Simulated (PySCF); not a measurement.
# C8H8: a tour of settings, part 2 of 2

PySCF 2.14.0. Atoms count from 0.

### 5 NMR shieldings: PBE0/def2-SVP in dimethylsulfoxide

The job: settings as JSON, then the geometry in Å.

```
{"job": {"kind": "nmr", "xc": "PBE0", "basis": "def2-SVP", "solvent": "dimethylsulfoxide", "pop": true, "scf": {"level_shift": 0.1}, "grid": 1}, "charge": 0, "multiplicity": 1}
C     -3.171086    -0.459093     0.016926
C     -2.060086    -0.118447     0.319218
C     -0.734519     0.248738     0.660376
C     -0.458264     1.411414     1.246446
C      0.302160    -0.778389     0.339001
C      1.729536    -0.419061     0.064443
C      1.482959     0.421730    -1.151234
C      0.877917    -0.939045    -1.038423
H     -4.147596    -0.742101    -0.242027
H     -1.229558     2.126030     1.478406
H      0.552458     1.671243     1.511573
H      0.129392    -1.710629     0.877196
H      2.640962    -0.751346     0.514922
H      2.305600     0.542180    -1.846084
H      0.847862     1.295873    -1.078550
H      0.924666    -1.790155    -1.683600
```

Level: GIAO PBE0/def2-SVP NMR shielding, non-relativistic, IEF-PCM dimethylsulfoxide.

Standard output:

```text
final grid: 61216 points
cycle   1  E = -308.8726963281  dE =  1.396e+00  |g| = 3.012e-01  |ddm| = 4.650e+00
cycle   2  E = -308.8912154105  dE = -1.852e-02  |g| = 1.867e-01  |ddm| = 6.215e-01
cycle   3  E = -308.8993790728  dE = -8.164e-03  |g| = 4.364e-02  |ddm| = 2.012e-01
cycle   4  E = -308.8997116128  dE = -3.325e-04  |g| = 2.502e-02  |ddm| = 7.224e-02
cycle   5  E = -308.8998654997  dE = -1.539e-04  |g| = 5.454e-03  |ddm| = 2.534e-02
cycle   6  E = -308.8998727569  dE = -7.257e-06  |g| = 9.104e-04  |ddm| = 6.900e-03
cycle   7  E = -308.8998729675  dE = -2.106e-07  |g| = 3.196e-04  |ddm| = 1.611e-03
cycle   8  E = -308.8998729934  dE = -2.584e-08  |g| = 1.019e-04  |ddm| = 5.377e-04
cycle   9  E = -308.8998729964  dE = -3.086e-09  |g| = 1.531e-05  |ddm| = 1.821e-04
cycle  10  E = -308.8998729965  dE = -1.053e-10  |g| = 6.505e-06  |ddm| = 4.559e-05
level shift removed, Fock matrix diagonalised once more
converged SCF energy = -308.8998729965

GIAO shielding tensors (ppm)
atom      isotropic    diamagn.    paramagn.     s11        s22        s33       span
  0 C      115.395     262.498    -147.103     62.417     68.902    214.866    152.449
  1 C      113.108     250.681    -137.573     17.210     24.462    297.652    280.442
  2 C       73.494     257.655    -184.161    -27.691     80.239    167.935    195.627
  3 C       67.549     250.549    -183.000    -45.675     78.255    170.066    215.741
  4 C      148.369     250.046    -101.677    134.958    143.188    166.961     32.003
  5 C      190.070     248.335     -58.265    156.843    200.015    213.353     56.511
  6 C      171.130     252.468     -81.338    148.765    178.295    186.330     37.565
  7 C      189.070     244.872     -55.802    162.694    194.820    209.697     47.003
  8 H       29.045      34.760      -5.715     24.666     25.153     37.316     12.650
  9 H       25.871      29.267      -3.396     22.217     24.960     30.435      8.219
 10 H       26.112      31.682      -5.570     21.615     24.622     32.099     10.484
 11 H       29.050      29.677      -0.627     23.058     27.370     36.723     13.665
 12 H       29.766      31.267      -1.501     23.565     25.856     39.879     16.314
 13 H       30.498      28.379       2.119     25.176     25.902     40.417     15.241
 14 H       31.102      33.294      -2.191     24.074     31.502     37.731     13.656
 15 H       29.640      31.114      -1.474     23.392     26.229     39.298     15.906
```

It took 17 s on 1 thread of Intel Xeon 6975P-C, shared host; peak memory 0.91 GiB.

This run: σ C3 67.5, C2 73.5, C1 113.1, C0 115.4, H9 25.87, H10 26.11 ppm.

### 6 TDDFT and polarisability: KT2/pcSseg-1

Same as in step 5 but for these lines:

```diff
@@ -1,2 +1,2 @@
-{"job": {"kind": "nmr", "xc": "PBE0", "basis": "def2-SVP", "solvent": "dimethylsulfoxide", "pop": true, "scf": {"level_shift": 0.1}, "grid": 1}, "charge": 0, "multiplicity": 1}
+{"job": {"kind": "uv", "xc": "KT2", "basis": "pcSseg-1", "nstates": 12, "ntriplets": 2, "tda": true}, "charge": 0, "multiplicity": 1}
 C     -3.171086    -0.459093     0.016926
```

Level: TDA KT2/pcSseg-1, vertical, gas phase, core orbitals frozen in the response.

Standard output:

```text
coarse grid: 13648 points
cycle   1  E = -314.9582775709  dE =  1.214e+00  |g| = 5.212e-01  |ddm| = 4.041e+00
cycle   2  E = -314.9106422803  dE =  4.764e-02  |g| = 6.769e-01  |ddm| = 1.411e+00
cycle   3  E = -315.0324143793  dE = -1.218e-01  |g| = 1.298e-01  |ddm| = 8.704e-01
cycle   4  E = -315.0353991256  dE = -2.985e-03  |g| = 7.541e-02  |ddm| = 1.738e-01
cycle   5  E = -315.0368746196  dE = -1.475e-03  |g| = 1.743e-02  |ddm| = 6.966e-02
cycle   6  E = -315.0369549762  dE = -8.036e-05  |g| = 3.171e-03  |ddm| = 2.607e-02
cycle   7  E = -315.0369575378  dE = -2.562e-06  |g| = 1.203e-03  |ddm| = 5.766e-03
final grid: 132640 points
cycle   8  E = -315.0389508654  dE = -2.760e-04  |g| = 1.380e-02  |ddm| = 1.382e-01
cycle   9  E = -315.0388945069  dE =  5.636e-05  |g| = 1.973e-02  |ddm| = 3.249e-02
cycle  10  E = -315.0389875060  dE = -9.300e-05  |g| = 7.226e-03  |ddm| = 2.497e-02
cycle  11  E = -315.0390006341  dE = -1.313e-05  |g| = 1.627e-03  |ddm| = 6.799e-03
cycle  12  E = -315.0390012226  dE = -5.885e-07  |g| = 5.370e-04  |ddm| = 1.969e-03
cycle  13  E = -315.0390012910  dE = -6.842e-08  |g| = 2.191e-04  |ddm| = 7.598e-04
cycle  14  E = -315.0390013043  dE = -1.335e-08  |g| = 6.749e-05  |ddm| = 3.278e-04
cycle  15  E = -315.0390013057  dE = -1.364e-09  |g| = 1.437e-05  |ddm| = 9.731e-05
cycle  16  E = -315.0390013058  dE = -4.491e-11  |g| = 4.564e-06  |ddm| = 2.109e-05
converged SCF energy = -315.0390013058

Static polarisability (au): isotropic 82.098, principal 57.740 79.191 109.362

Singlet excitations
state   eV       nm        f      main configurations
  1   4.5754    271.0   0.00866   H-1->L 0.95
  2   5.2512    236.1   0.00754   H-2->L 0.99
  3   5.7009    217.5   0.18503   H->L 0.63, H-1->L+1 0.09
  4   6.0932    203.5   0.00536   H-3->L 0.63, H->L+1 0.19, H-4->L 0.13
  5   6.1323    202.2   0.00421   H->L+1 0.79, H-3->L 0.14
  6   6.3698    194.6   0.02394   H-4->L 0.71, H-5->L 0.17
  7   6.5341    189.7   0.05044   H-1->L+1 0.75, H-2->L+1 0.11
  8   6.8151    181.9   0.02535   H->L+2 0.84
  9   7.0368    176.2   0.01183   H->L+3 0.83, H-5->L 0.09
 10   7.0826    175.1   0.00156   H-1->L+2 0.94
 11   7.1989    172.2   0.07667   H-5->L 0.45, H-6->L 0.13, H->L+3 0.12
 12   7.3810    168.0   0.00665   H->L+4 0.94

Triplet excitations (Tamm-Dancoff, eV): 3.4311 4.4187
```

Run time: 56 s. Hardware: 1 thread of Intel Xeon 6975P-C, shared host; peak memory 0.62 GiB.

Key values: HOMO -5.89 eV, LUMO -1.62 eV; lowest singlet 4.58 eV.

### 7 Side by side: NMR shifts

Isotropic shieldings (ppm) of some atoms, chosen among heavy atoms and hydrogens apart, with basis size and wall time:

```tsv
run	C3	C2	C1	C0	C4	H11	H14	functions	time
PBE0/pcSseg-1	52.8	56.5	97.8	100.1	135.4	28.92	30.76	176	27 s
PBE0/def2-SVP in dimethylsulfoxide	67.5	73.5	113.1	115.4	148.4	29.05	31.10	152	17 s
```

### 8 Comparing the runs: electronic excitations

Excitations and ground-state properties, with basis size and wall time:

```tsv
run	lowest singlet (eV)	brightest (eV)	f	gap (eV)	α (Å³)	μ (D)	functions	time
PBE0/def2-SVPD	5.20	5.65	0.194	6.20	13.00	1.07	224	29 s
KT2/pcSseg-1	4.58	5.70	0.185	4.27	12.17	1.10	176	56 s
```

### 9 Outcome

The summary covers parts 1 to 2.

| quantity | value |
| --- | --- |
| ¹³C shifts against TMS (PBE0/pcSseg-1, means over atoms taken as alike) | 134.1, 130.4, 89.1, 86.9, 51.5, 27.7, 6.8 ppm |
| ¹H shifts against TMS (PBE0/pcSseg-1, means over atoms taken as alike) | 5.97, 5.65, 2.80, 2.58, 2.00, 1.34, 0.96 ppm |
| lowest singlet (PBE0/def2-SVPD) | 5.20 eV (239 nm), f = 0.005 |
| brightest single state of those computed | state 2, 5.65 eV, f = 0.194 |
| lowest triplet | 3.44 eV |
| largest coupling of the table (PBE0/6-31G*) | ¹J(C,H) C0–H8, 227.0 Hz |
| range of the shielding of C2 | 56.5 to 73.5 ppm |
| range of the lowest singlet | 4.58 to 5.20 eV |

In words: Single values in the summary come from the first run of each kind that ended normally (PBE0/pcSseg-1; PBE0/def2-SVPD; PBE0/6-31G*), which need not be the best level. The most deshielded carbon is C3 (terminal =CH2 carbon), at 134.1 ppm: an sp2 carbon of a C=C bond. At PBE0/pcSseg-1: Shielding is most anisotropic at C1 (span 308 ppm, paramagnetic term -153 ppm). The first singlet state (HOMO−1→LUMO 0.81, HOMO−2→LUMO 0.14) lies at 5.20 eV and is weak; of the 6 states computed, the strongest absorption comes from state 2 at 5.65 eV. The lowest triplet lies 1.75 eV below the lowest singlet (triplets in Tamm-Dancoff, singlets in full TDDFT). Of the pairs tabulated at PBE0/6-31G*, C0–H8 couples most strongly (227.0 Hz; Fermi contact 228.2 Hz). Couplings across rotatable bonds belong to this one conformer; where others are populated, the observed values are averages. Across the 2 runs the shielding of C2 moves most, between 56.5 (PBE0/pcSseg-1) and 73.5 ppm (PBE0/def2-SVP in dimethylsulfoxide). The lowest singlet runs from 4.58 eV (KT2/pcSseg-1) to 5.20 eV (PBE0/def2-SVPD), while the orbital gap spans 4.27 to 6.20 eV. The lowest state need not be the same one in every run. The runs solved for a few states only, so the brightest column depends on that window. Couplings from bases without tight functions are rough.
